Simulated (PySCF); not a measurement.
# CH7GeNSi2: core binding energies at several levels of theory

Aim: compute the core binding energies of CH7GeNSi2 (`N#C[Si@H]([SiH3])[GeH3]`) at several levels, and see how far they spread and what each costs.

Computed with PySCF 2.14.0, with density-fitted response routines of our own, on a single molecule in the gas phase. Atoms count from 0, in the outputs and in this text.

### 1 The starting structure

12 atoms, charge 0, multiplicity 1; geometry from: GFN2-xTB. The atoms were then displaced at random by about 0.01 Å, so the start is not that level's minimum.

Bonds of the start (Å): N0–C1 1.13, C1–Si2 1.86, Si2–Si3 2.37, Si2–Ge4 2.34, Si2–H5 1.48, Si3–H6 1.47, Si3–H7 1.45, Si3–H8 1.44, Ge4–H9 1.51, Ge4–H10 1.48, Ge4–H11 1.50.

### 2 Relaxing the molecule at PBE0-D3(BJ)/def2-SVP

Job settings and geometry (Å):

```
{"job": {"xc": "PBE0", "basis": "def2-SVP", "d3": "d3bj", "grid": 1, "shake": 0.01, "kind": "geom"}, "charge": 0, "multiplicity": 1}
N      0.180900     3.151140    -0.683100
C      0.107430     2.141070    -0.190080
Si     0.031000     0.439160     0.568090
Si     2.016770    -0.718330    -0.006210
Ge    -1.968370    -0.502280    -0.198390
H     -0.094270     0.770040     2.004290
H      1.950580    -2.060390     0.595690
H      3.202460    -0.039990     0.475610
H      2.089190    -0.875650    -1.434590
H     -2.211250    -1.871550     0.380000
H     -2.044510    -0.709070    -1.661430
H     -3.220240     0.247570     0.141090
```

On the command line:

```console
$ OMP_NUM_THREADS=1 python probes_run.py task.json out
```

One launch serves the whole session: the jobs run in the order shown.

The log of the run:

```text
step   0  E = -2751.90051303  max force = 0.084887
step   1  E = -2751.91104699  max force = 0.010891
step   2  E = -2751.91157605  max force = 0.002650
step   3  E = -2751.91162034  max force = 0.000907
step   4  E = -2751.91163633  max force = 0.000661
step   5  E = -2751.91164018  max force = 0.000495
step   6  E = -2751.91164033  max force = 0.000419
optimisation converged
```

It took 51 s on 1 thread of Arm Neoverse V2, shared host; peak memory 0.53 GiB.

Step by step:

```csv
step,energy from step 0 (eV),largest force component (eV/Å)
0,0.0000,4.3651
1,-0.2866,0.5600
2,-0.3010,0.1363
3,-0.3022,0.0466
4,-0.3027,0.0340
5,-0.3028,0.0255
6,-0.3028,0.0215
```

Close pairs (by a distance rule), those that changed most:

```csv
bond,before (Å),after (Å),change (Å)
Ge4–H10,1.480,1.537,+0.058
Si3–H8,1.439,1.493,+0.054
Si2–Ge4,2.339,2.386,+0.047
Si3–H7,1.449,1.492,+0.044
Ge4–H11,1.498,1.537,+0.038
N0–C1,1.126,1.161,+0.034
Ge4–H9,1.506,1.539,+0.033
Si2–Si3,2.369,2.345,-0.024
```

The next job starts from the end point, and lists it.

```
                         at the end point                value
  point group (found at 0.08 Å tolerance)                   C1
rotational constants (GHz, main isotopes)  2.001, 1.151, 0.793
                        dipole moment (D)                 3.60
```

### 3 X-ray photoelectron lines: SCAN, X2C

Job settings and geometry (Å):

```
{"job": {"kind": "xps"}, "charge": 0, "multiplicity": 1}
N      0.023145     2.956766    -0.688422
C     -0.096417     1.943700    -0.134382
Si    -0.280722     0.284487     0.687281
Si     1.610543    -0.973899     0.103676
Ge    -2.309230    -0.670750    -0.128341
H     -0.348041     0.545341     2.156010
H      1.498222    -2.320631     0.741694
H      2.854256    -0.294525     0.571713
H      1.637342    -1.126409    -1.381381
H     -2.493637    -2.059684     0.509247
H     -2.207444    -0.821038    -1.654982
H     -3.503989     0.225806     0.232510
```

With the program's defaults for keys left out, this is: delta-SCF UKS SCAN, pcX-2 on the ionised atom, pcseg-1 elsewhere, spin-free X2C.

The log of the run:

```text
ground state, core basis on atom 0 (N), 157 functions
  cycle   1  E = -2771.05028325  |g| = 3.60e-01
  cycle   2  E = -2770.88093336  |g| = 8.95e-01
  cycle   3  E = -2771.07698957  |g| = 1.82e-01
  cycle   4  E = -2771.08454670  |g| = 3.57e-02
  cycle   5  E = -2771.08494521  |g| = 7.09e-03
  cycle   6  E = -2771.08496304  |g| = 2.53e-03
  cycle   7  E = -2771.08496770  |g| = 5.48e-04
  cycle   8  E = -2771.08496786  |g| = 1.96e-04
  E(ground) = -2771.28108152 Eh
hole in N 1s of atom 0
  cycle   1  E = -2755.48852238  |g| = 1.84e+00
  cycle   2  E = -2752.29211762  |g| = 2.68e+00
  cycle   3  E = -2755.75583695  |g| = 7.67e-01
  cycle   4  E = -2755.99799677  |g| = 6.53e-01
  cycle   5  E = -2756.17796980  |g| = 2.77e-01
  cycle   6  E = -2756.20705794  |g| = 5.65e-02
  cycle   7  E = -2756.20935669  |g| = 1.50e-02
  cycle   8  E = -2756.20963481  |g| = 6.76e-03
  cycle   9  E = -2756.20972475  |g| = 3.65e-03
  cycle  10  E = -2756.20974905  |g| = 2.01e-03
  cycle  11  E = -2756.20975473  |g| = 6.73e-04
  cycle  12  E = -2756.20975363  |g| = 1.56e-04
  E(ion) = -2756.40524149 Eh   <S^2> = 0.8170   hole on atom = 1.000   binding energy = 404.792 eV
ground state, core basis on atom 1 (C), 157 functions
  cycle   1  E = -2771.07469165  |g| = 5.84e-02
  cycle   2  E = -2771.07416253  |g| = 5.22e-02
  cycle   3  E = -2771.07373696  |g| = 6.72e-02
  cycle   4  E = -2771.07477009  |g| = 4.76e-03
  cycle   5  E = -2771.07477811  |g| = 3.91e-04
  E(ground) = -2771.27408469 Eh
hole in C 1s of atom 1
  cycle   1  E = -2759.80181188  |g| = 1.50e+00
  cycle   2  E = -2754.85138998  |g| = 2.65e+00
  cycle   3  E = -2758.45861522  |g| = 1.69e+00
  cycle   4  E = -2760.19140620  |g| = 5.81e-01
  cycle   5  E = -2760.24361151  |g| = 5.19e-01
  cycle   6  E = -2760.35786759  |g| = 8.63e-02
  cycle   7  E = -2760.36376924  |g| = 1.38e-02
  cycle   8  E = -2760.36395370  |g| = 1.00e-02
  cycle   9  E = -2760.36409391  |g| = 4.92e-03
  cycle  10  E = -2760.36415652  |g| = 3.30e-03
  cycle  11  E = -2760.36419269  |g| = 1.36e-03
  cycle  12  E = -2760.36419805  |g| = 5.01e-04
  cycle  13  E = -2760.36419684  |g| = 1.89e-04
  E(ion) = -2760.56116415 Eh   <S^2> = 0.8184   hole on atom = 1.000   binding energy = 291.513 eV
ground state, core basis on atom 2 (Si), 168 functions
  cycle   1  E = -2771.16328479  |g| = 2.87e-01
  cycle   2  E = -2771.16164032  |g| = 9.37e-02
  cycle   3  E = -2771.14925003  |g| = 2.46e-01
  cycle   4  E = -2771.16354808  |g| = 1.16e-02
  cycle   5  E = -2771.16356609  |g| = 1.79e-03
  cycle   6  E = -2771.16357039  |g| = 2.91e-04
  E(ground) = -2771.31947859 Eh
hole in Si 1s of atom 2
  cycle   1  E = -2702.19967946  |g| = 4.35e+00
  cycle   2  E = -2701.51481508  |g| = 2.50e+00
  cycle   3  E = -2701.43040814  |g| = 1.74e+00
  cycle   4  E = -2702.96107985  |g| = 8.14e-01
  cycle   5  E = -2703.20336721  |g| = 3.74e-01
  cycle   6  E = -2703.27911899  |g| = 5.03e-02
  cycle   7  E = -2703.28068460  |g| = 1.78e-02
  cycle   8  E = -2703.28088753  |g| = 5.57e-03
  cycle   9  E = -2703.28091054  |g| = 1.45e-03
  cycle  10  E = -2703.28091290  |g| = 4.45e-04
  E(ion) = -2703.44445770 Eh   <S^2> = 0.7525   hole on atom = 1.000   binding energy = 1846.973 eV
hole in Si 2p of atom 2
  cycle   1  E = -2766.85807008  |g| = 1.24e+00
  cycle   2  E = -2766.14696023  |g| = 1.53e+00
  cycle   3  E = -2766.77794320  |g| = 9.14e-01
  cycle   4  E = -2767.16047551  |g| = 2.98e-01
  cycle   5  E = -2767.19524613  |g| = 1.05e-01
  cycle   6  E = -2767.20229885  |g| = 2.06e-02
  cycle   7  E = -2767.20252543  |g| = 8.04e-03
  cycle   8  E = -2767.20256801  |g| = 9.18e-04
  cycle   9  E = -2767.20257089  |g| = 4.14e-04
  E(ion) = -2767.36972086 Eh   <S^2> = 0.7518   hole on atom = 1.002   binding energy = 107.478 eV
  2p3/2 = 107.239 eV   2p1/2 = 107.863 eV
ground state, core basis on atom 3 (Si), 168 functions
  cycle   1  E = -2771.16187775  |g| = 2.86e-01
  cycle   2  E = -2771.16194985  |g| = 3.23e-02
  cycle   3  E = -2771.16178283  |g| = 3.59e-02
  cycle   4  E = -2771.16188767  |g| = 2.74e-02
  cycle   5  E = -2771.16205934  |g| = 3.09e-03
  cycle   6  E = -2771.16206332  |g| = 1.74e-04
  E(ground) = -2771.31773357 Eh
hole in Si 1s of atom 3
  cycle   1  E = -2702.21792622  |g| = 4.35e+00
  cycle   2  E = -2702.19938593  |g| = 2.16e+00
  cycle   3  E = -2702.70592162  |g| = 9.39e-01
  cycle   4  E = -2703.02039041  |g| = 7.16e-01
  cycle   5  E = -2703.21403323  |g| = 3.77e-01
  cycle   6  E = -2703.28853426  |g| = 4.25e-02
  cycle   7  E = -2703.28958418  |g| = 1.80e-02
  cycle   8  E = -2703.28980960  |g| = 4.31e-03
  cycle   9  E = -2703.28982099  |g| = 1.64e-03
  cycle  10  E = -2703.28982046  |g| = 2.84e-04
  E(ion) = -2703.45329702 Eh   <S^2> = 0.7525   hole on atom = 1.000   binding energy = 1846.685 eV
hole in Si 2p of atom 3
  cycle   1  E = -2766.87545470  |g| = 1.23e+00
  cycle   2  E = -2766.66659010  |g| = 1.13e+00
  cycle   3  E = -2767.11708180  |g| = 4.00e-01
  cycle   4  E = -2767.15652955  |g| = 3.38e-01
  cycle   5  E = -2767.20588689  |g| = 9.69e-02
  cycle   6  E = -2767.21146314  |g| = 1.34e-02
  cycle   7  E = -2767.21157981  |g| = 3.73e-03
  cycle   8  E = -2767.21158518  |g| = 1.18e-03
  cycle   9  E = -2767.21158737  |g| = 3.53e-04
  E(ion) = -2767.37825047 Eh   <S^2> = 0.7528   hole on atom = 1.002   binding energy = 107.199 eV
  2p3/2 = 106.984 eV   2p1/2 = 107.607 eV
```

It took 34 s on 1 thread of Arm Neoverse V2, shared host; peak memory 0.57 GiB.

Binding energies by hole, beside the orbital energy of the ground state; the difference holds orbital relaxation and, for a density functional, its self-interaction error:

| hole | stands for | environment | ΔSCF (eV; 2p as the shell's mean) | −ε (eV) | ⟨S²⟩ |
| --- | --- | --- | --- | --- | --- |
| N1s on N0 | N0 | nitrile nitrogen | 404.79 | 386.2 | 0.817 |
| C1s on C1 | C1 | nitrile carbon | 291.51 | 274.4 | 0.818 |
| Si1s on Si2 | Si2 | silicon bonded to C, Ge, Si, H | 1846.97 | 1794.4 | 0.752 |
| Si2p on Si2 | Si2 | silicon bonded to C, Ge, Si, H | 107.45 | 97.2 | 0.752 |
| Si1s on Si3 | Si3 | silicon bonded to Si, 3 H | 1846.69 | 1793.9 | 0.753 |
| Si2p on Si3 | Si3 | silicon bonded to Si, 3 H | 107.19 | 96.7 | 0.753 |

With the spin-orbit splitting: Si2 2p3/2 107.24, 2p1/2 107.86 eV; Si3 2p3/2 106.98, 2p1/2 107.61 eV. The table gives each 2p level as the mean over the whole 2p shell (two parts 2p3/2, one part 2p1/2), which differs a little from the single hole in the log.

### 4 Core holes by ΔSCF: B3LYP, X2C

The job, as its differences from that of step 3:

```diff
@@ -1,2 +1,2 @@
-{"job": {"kind": "xps"}, "charge": 0, "multiplicity": 1}
+{"job": {"kind": "xps", "xc": "B3LYP"}, "charge": 0, "multiplicity": 1}
 N      0.023145     2.956766    -0.688422
```

With the program's defaults for keys left out, this is: delta-SCF UKS B3LYP, pcX-2 on the ionised atom, pcseg-1 elsewhere, spin-free X2C.

The log of the run:

```text
ground state, core basis on atom 0 (N), 157 functions
  cycle   1  E = -2771.22704602  |g| = 3.94e-01
  cycle   2  E = -2771.05146437  |g| = 9.46e-01
  cycle   3  E = -2771.26646438  |g| = 9.05e-02
  cycle   4  E = -2771.26834836  |g| = 3.29e-02
  cycle   5  E = -2771.26866270  |g| = 2.71e-03
  cycle   6  E = -2771.26866346  |g| = 8.25e-04
  cycle   7  E = -2771.26866453  |g| = 1.48e-04
  E(ground) = -2771.27191730 Eh
hole in N 1s of atom 0
  cycle   1  E = -2755.67997450  |g| = 1.85e+00
  cycle   2  E = -2753.17535864  |g| = 2.64e+00
  cycle   3  E = -2756.11466900  |g| = 6.04e-01
  cycle   4  E = -2756.23548735  |g| = 5.11e-01
  cycle   5  E = -2756.37607244  |g| = 1.85e-01
  cycle   6  E = -2756.38856177  |g| = 3.73e-02
  cycle   7  E = -2756.38946673  |g| = 8.38e-03
  cycle   8  E = -2756.38953569  |g| = 2.29e-03
  cycle   9  E = -2756.38954915  |g| = 1.41e-03
  cycle  10  E = -2756.38955249  |g| = 4.67e-04
  E(ion) = -2756.39277250 Eh   <S^2> = 0.7778   hole on atom = 1.000   binding energy = 404.882 eV
ground state, core basis on atom 1 (C), 157 functions
  cycle   1  E = -2771.26047049  |g| = 5.43e-02
  cycle   2  E = -2771.25876685  |g| = 9.55e-02
  cycle   3  E = -2771.26062087  |g| = 2.45e-02
  cycle   4  E = -2771.26075165  |g| = 2.94e-03
  cycle   5  E = -2771.26075470  |g| = 1.36e-04
  E(ground) = -2771.26393486 Eh
hole in C 1s of atom 1
  cycle   1  E = -2759.99115983  |g| = 1.51e+00
  cycle   2  E = -2755.90322411  |g| = 2.62e+00
  cycle   3  E = -2759.96621934  |g| = 9.20e-01
  cycle   4  E = -2760.28115220  |g| = 8.03e-01
  cycle   5  E = -2760.53030603  |g| = 1.48e-01
  cycle   6  E = -2760.54128306  |g| = 3.61e-02
  cycle   7  E = -2760.54215985  |g| = 7.45e-03
  cycle   8  E = -2760.54225494  |g| = 4.54e-03
  cycle   9  E = -2760.54229516  |g| = 2.58e-03
  cycle  10  E = -2760.54232091  |g| = 1.53e-03
  cycle  11  E = -2760.54232684  |g| = 5.55e-04
  cycle  12  E = -2760.54232693  |g| = 9.40e-05
  E(ion) = -2760.54550743 Eh   <S^2> = 0.7813   hole on atom = 1.000   binding energy = 291.663 eV
ground state, core basis on atom 2 (Si), 168 functions
  cycle   1  E = -2771.32015142  |g| = 1.62e-01
  cycle   2  E = -2771.32021460  |g| = 3.21e-02
  cycle   3  E = -2771.32023606  |g| = 2.14e-02
  cycle   4  E = -2771.32029416  |g| = 1.10e-02
  cycle   5  E = -2771.32031667  |g| = 2.02e-03
  cycle   6  E = -2771.32032050  |g| = 1.06e-04
  E(ground) = -2771.32375045 Eh
hole in Si 1s of atom 2
  cycle   1  E = -2702.39504577  |g| = 4.39e+00
  cycle   2  E = -2702.28575001  |g| = 2.24e+00
  cycle   3  E = -2702.53385367  |g| = 1.33e+00
  cycle   4  E = -2703.25097282  |g| = 7.32e-01
  cycle   5  E = -2703.47043473  |g| = 2.28e-01
  cycle   6  E = -2703.49751017  |g| = 2.92e-02
  cycle   7  E = -2703.49801279  |g| = 1.06e-02
  cycle   8  E = -2703.49808956  |g| = 1.26e-03
  cycle   9  E = -2703.49809052  |g| = 2.39e-04
  E(ion) = -2703.50148319 Eh   <S^2> = 0.7519   hole on atom = 1.000   binding energy = 1845.538 eV
hole in Si 2p of atom 2
  cycle   1  E = -2767.02307206  |g| = 1.23e+00
  cycle   2  E = -2766.69990537  |g| = 1.27e+00
  cycle   3  E = -2767.15859143  |g| = 6.73e-01
  cycle   4  E = -2767.35289350  |g| = 2.14e-01
  cycle   5  E = -2767.37131721  |g| = 6.08e-02
  cycle   6  E = -2767.37356061  |g| = 1.13e-02
  cycle   7  E = -2767.37364307  |g| = 1.60e-03
  cycle   8  E = -2767.37364511  |g| = 3.51e-04
  E(ion) = -2767.37707966 Eh   <S^2> = 0.7521   hole on atom = 1.002   binding energy = 107.394 eV
  2p3/2 = 107.155 eV   2p1/2 = 107.774 eV
ground state, core basis on atom 3 (Si), 168 functions
  cycle   1  E = -2771.31954638  |g| = 1.63e-01
  cycle   2  E = -2771.31962404  |g| = 3.13e-02
  cycle   3  E = -2771.31961537  |g| = 2.31e-02
  cycle   4  E = -2771.31965187  |g| = 1.70e-02
  cycle   5  E = -2771.31971627  |g| = 1.42e-03
  cycle   6  E = -2771.31971603  |g| = 1.21e-04
  E(ground) = -2771.32306068 Eh
hole in Si 1s of atom 3
  cycle   1  E = -2702.41411475  |g| = 4.39e+00
  cycle   2  E = -2702.72189923  |g| = 2.01e+00
  cycle   3  E = -2703.27442513  |g| = 6.37e-01
  cycle   4  E = -2703.39968410  |g| = 4.63e-01
  cycle   5  E = -2703.48293289  |g| = 2.17e-01
  cycle   6  E = -2703.50593790  |g| = 1.57e-02
  cycle   7  E = -2703.50607650  |g| = 6.64e-03
  cycle   8  E = -2703.50610588  |g| = 9.71e-04
  cycle   9  E = -2703.50610701  |g| = 3.21e-04
  E(ion) = -2703.50947471 Eh   <S^2> = 0.7519   hole on atom = 1.000   binding energy = 1845.302 eV
hole in Si 2p of atom 3
  cycle   1  E = -2767.04147292  |g| = 1.22e+00
  cycle   2  E = -2767.02167145  |g| = 1.00e+00
  cycle   3  E = -2767.35143515  |g| = 2.36e-01
  cycle   4  E = -2767.36062614  |g| = 2.21e-01
  cycle   5  E = -2767.38112498  |g| = 5.37e-02
  cycle   6  E = -2767.38277018  |g| = 6.49e-03
  cycle   7  E = -2767.38279762  |g| = 1.04e-03
  cycle   8  E = -2767.38279788  |g| = 5.26e-04
  cycle   9  E = -2767.38279727  |g| = 1.36e-04
  E(ion) = -2767.38614655 Eh   <S^2> = 0.7530   hole on atom = 1.002   binding energy = 107.129 eV
  2p3/2 = 106.909 eV   2p1/2 = 107.528 eV
```

Run time: 55 s. Hardware: 1 thread of Arm Neoverse V2, shared host; peak memory 0.76 GiB.

The holes in one table. −ε is the ground-state orbital energy:

```csv
hole,stands for,environment,ΔSCF (eV; 2p as the shell's mean),−ε (eV),⟨S²⟩
N1s on N0,N0,nitrile nitrogen,404.88,390.0,0.778
C1s on C1,C1,nitrile carbon,291.66,277.7,0.781
Si1s on Si2,Si2,"silicon bonded to C, Ge, Si, H",1845.54,1803.9,0.752
Si2p on Si2,Si2,"silicon bonded to C, Ge, Si, H",107.36,99.8,0.752
Si1s on Si3,Si3,"silicon bonded to Si, 3 H",1845.30,1803.4,0.752
Si2p on Si3,Si3,"silicon bonded to Si, 3 H",107.12,99.3,0.753
```

With the spin-orbit splitting: Si2 2p3/2 107.15, 2p1/2 107.77 eV; Si3 2p3/2 106.91, 2p1/2 107.53 eV. The table gives each 2p level as the mean over the whole 2p shell (two parts 2p3/2, one part 2p1/2), which differs a little from the single hole in the log.

### 5 Core holes by ΔSCF: PBE0, X2C

The job, as its differences from that of step 4:

```diff
@@ -1,2 +1,2 @@
-{"job": {"kind": "xps", "xc": "B3LYP"}, "charge": 0, "multiplicity": 1}
+{"job": {"kind": "xps", "xc": "PBE0"}, "charge": 0, "multiplicity": 1}
 N      0.023145     2.956766    -0.688422
```

Method: delta-SCF UKS PBE0, pcX-2 on the ionised atom, pcseg-1 elsewhere, spin-free X2C.

The log of the run:

```text
ground state, core basis on atom 0 (N), 157 functions
  cycle   1  E = -2770.50474482  |g| = 3.64e-01
  cycle   2  E = -2770.37541077  |g| = 8.33e-01
  cycle   3  E = -2770.54002591  |g| = 6.65e-02
  cycle   4  E = -2770.54106311  |g| = 2.93e-02
  cycle   5  E = -2770.54131220  |g| = 2.05e-03
  cycle   6  E = -2770.54131135  |g| = 6.40e-04
  cycle   7  E = -2770.54131028  |g| = 1.29e-04
  E(ground) = -2770.54390439 Eh
hole in N 1s of atom 0
  cycle   1  E = -2754.96922920  |g| = 1.85e+00
  cycle   2  E = -2752.95694429  |g| = 2.48e+00
  cycle   3  E = -2755.46080906  |g| = 5.45e-01
  cycle   4  E = -2755.57806335  |g| = 3.90e-01
  cycle   5  E = -2755.66940785  |g| = 1.67e-01
  cycle   6  E = -2755.68008428  |g| = 2.99e-02
  cycle   7  E = -2755.68069007  |g| = 7.88e-03
  cycle   8  E = -2755.68076720  |g| = 3.08e-03
  cycle   9  E = -2755.68079506  |g| = 1.72e-03
  cycle  10  E = -2755.68080187  |g| = 4.88e-04
  E(ion) = -2755.68335280 Eh   <S^2> = 0.7874   hole on atom = 1.000   binding energy = 404.376 eV
ground state, core basis on atom 1 (C), 157 functions
  cycle   1  E = -2770.53305165  |g| = 6.94e-02
  cycle   2  E = -2770.53133369  |g| = 9.70e-02
  cycle   3  E = -2770.53308066  |g| = 3.75e-02
  cycle   4  E = -2770.53339155  |g| = 1.11e-03
  cycle   5  E = -2770.53339065  |g| = 1.41e-04
  E(ground) = -2770.53593538 Eh
hole in C 1s of atom 1
  cycle   1  E = -2759.28241886  |g| = 1.51e+00
  cycle   2  E = -2757.01523425  |g| = 2.28e+00
  cycle   3  E = -2759.59435404  |g| = 5.76e-01
  cycle   4  E = -2759.63159420  |g| = 6.89e-01
  cycle   5  E = -2759.82767405  |g| = 1.11e-01
  cycle   6  E = -2759.83338910  |g| = 2.93e-02
  cycle   7  E = -2759.83410013  |g| = 8.58e-03
  cycle   8  E = -2759.83431150  |g| = 5.69e-03
  cycle   9  E = -2759.83447186  |g| = 2.97e-03
  cycle  10  E = -2759.83449738  |g| = 1.28e-03
  cycle  11  E = -2759.83449924  |g| = 3.46e-04
  E(ion) = -2759.83701720 Eh   <S^2> = 0.7984   hole on atom = 1.000   binding energy = 291.132 eV
ground state, core basis on atom 2 (Si), 168 functions
  cycle   1  E = -2770.59272960  |g| = 2.08e-01
  cycle   2  E = -2770.59276035  |g| = 2.54e-02
  cycle   3  E = -2770.59270770  |g| = 2.67e-02
  cycle   4  E = -2770.59281441  |g| = 1.34e-02
  cycle   5  E = -2770.59285434  |g| = 1.16e-03
  cycle   6  E = -2770.59285171  |g| = 9.27e-05
  E(ground) = -2770.59560829 Eh
hole in Si 1s of atom 2
  cycle   1  E = -2701.69607077  |g| = 4.39e+00
  cycle   2  E = -2701.79698794  |g| = 2.07e+00
  cycle   3  E = -2702.07270236  |g| = 1.16e+00
  cycle   4  E = -2702.61203647  |g| = 6.38e-01
  cycle   5  E = -2702.78189969  |g| = 1.74e-01
  cycle   6  E = -2702.79788031  |g| = 2.21e-02
  cycle   7  E = -2702.79816993  |g| = 7.80e-03
  cycle   8  E = -2702.79821165  |g| = 9.21e-04
  cycle   9  E = -2702.79821106  |g| = 2.17e-04
  E(ion) = -2702.80091318 Eh   <S^2> = 0.7520   hole on atom = 1.000   binding energy = 1844.788 eV
hole in Si 2p of atom 2
  cycle   1  E = -2766.30636748  |g| = 1.23e+00
  cycle   2  E = -2766.09602529  |g| = 1.16e+00
  cycle   3  E = -2766.48179197  |g| = 6.05e-01
  cycle   4  E = -2766.64056378  |g| = 1.82e-01
  cycle   5  E = -2766.65408784  |g| = 4.93e-02
  cycle   6  E = -2766.65556548  |g| = 8.81e-03
  cycle   7  E = -2766.65561432  |g| = 1.20e-03
  cycle   8  E = -2766.65561483  |g| = 3.63e-04
  E(ion) = -2766.65835398 Eh   <S^2> = 0.7525   hole on atom = 1.002   binding energy = 107.138 eV
  2p3/2 = 106.900 eV   2p1/2 = 107.517 eV
ground state, core basis on atom 3 (Si), 168 functions
  cycle   1  E = -2770.59147233  |g| = 2.07e-01
  cycle   2  E = -2770.59150769  |g| = 2.16e-02
  cycle   3  E = -2770.59143232  |g| = 2.50e-02
  cycle   4  E = -2770.59152281  |g| = 1.30e-02
  cycle   5  E = -2770.59155889  |g| = 6.86e-04
  cycle   6  E = -2770.59155947  |g| = 7.22e-05
  E(ground) = -2770.59421812 Eh
hole in Si 1s of atom 3
  cycle   1  E = -2701.71625653  |g| = 4.38e+00
  cycle   2  E = -2702.15857061  |g| = 1.87e+00
  cycle   3  E = -2702.64698808  |g| = 5.38e-01
  cycle   4  E = -2702.73802401  |g| = 3.77e-01
  cycle   5  E = -2702.79445036  |g| = 1.65e-01
  cycle   6  E = -2702.80779614  |g| = 1.15e-02
  cycle   7  E = -2702.80787303  |g| = 4.39e-03
  cycle   8  E = -2702.80788652  |g| = 7.02e-04
  cycle   9  E = -2702.80788459  |g| = 2.71e-04
  E(ion) = -2702.81054543 Eh   <S^2> = 0.7520   hole on atom = 1.000   binding energy = 1844.488 eV
hole in Si 2p of atom 3
  cycle   1  E = -2766.32542795  |g| = 1.22e+00
  cycle   2  E = -2766.36993771  |g| = 9.14e-01
  cycle   3  E = -2766.64271015  |g| = 2.03e-01
  cycle   4  E = -2766.65019970  |g| = 1.85e-01
  cycle   5  E = -2766.66464303  |g| = 4.38e-02
  cycle   6  E = -2766.66572815  |g| = 4.97e-03
  cycle   7  E = -2766.66574651  |g| = 9.70e-04
  cycle   8  E = -2766.66574829  |g| = 4.82e-04
  E(ion) = -2766.66838707 Eh   <S^2> = 0.7536   hole on atom = 1.002   binding energy = 106.827 eV
  2p3/2 = 106.607 eV   2p1/2 = 107.223 eV
```

Run time: 55 s. Hardware: 1 thread of Arm Neoverse V2, shared host; peak memory 0.75 GiB.

The holes in one table. −ε is the ground-state orbital energy:

```csv
hole,stands for,environment,ΔSCF (eV; 2p as the shell's mean),−ε (eV),⟨S²⟩
N1s on N0,N0,nitrile nitrogen,404.38,391.8,0.787
C1s on C1,C1,nitrile carbon,291.13,279.2,0.798
Si1s on Si2,Si2,"silicon bonded to C, Ge, Si, H",1844.79,1807.7,0.752
Si2p on Si2,Si2,"silicon bonded to C, Ge, Si, H",107.11,100.6,0.753
Si1s on Si3,Si3,"silicon bonded to Si, 3 H",1844.49,1807.2,0.752
Si2p on Si3,Si3,"silicon bonded to Si, 3 H",106.81,100.1,0.754
```

With the spin-orbit splitting: Si2 2p3/2 106.90, 2p1/2 107.52 eV; Si3 2p3/2 106.61, 2p1/2 107.22 eV. The table gives each 2p level as the mean over the whole 2p shell (two parts 2p3/2, one part 2p1/2), which differs a little from the single hole in the log.

(Continued in part 2 of 3.)
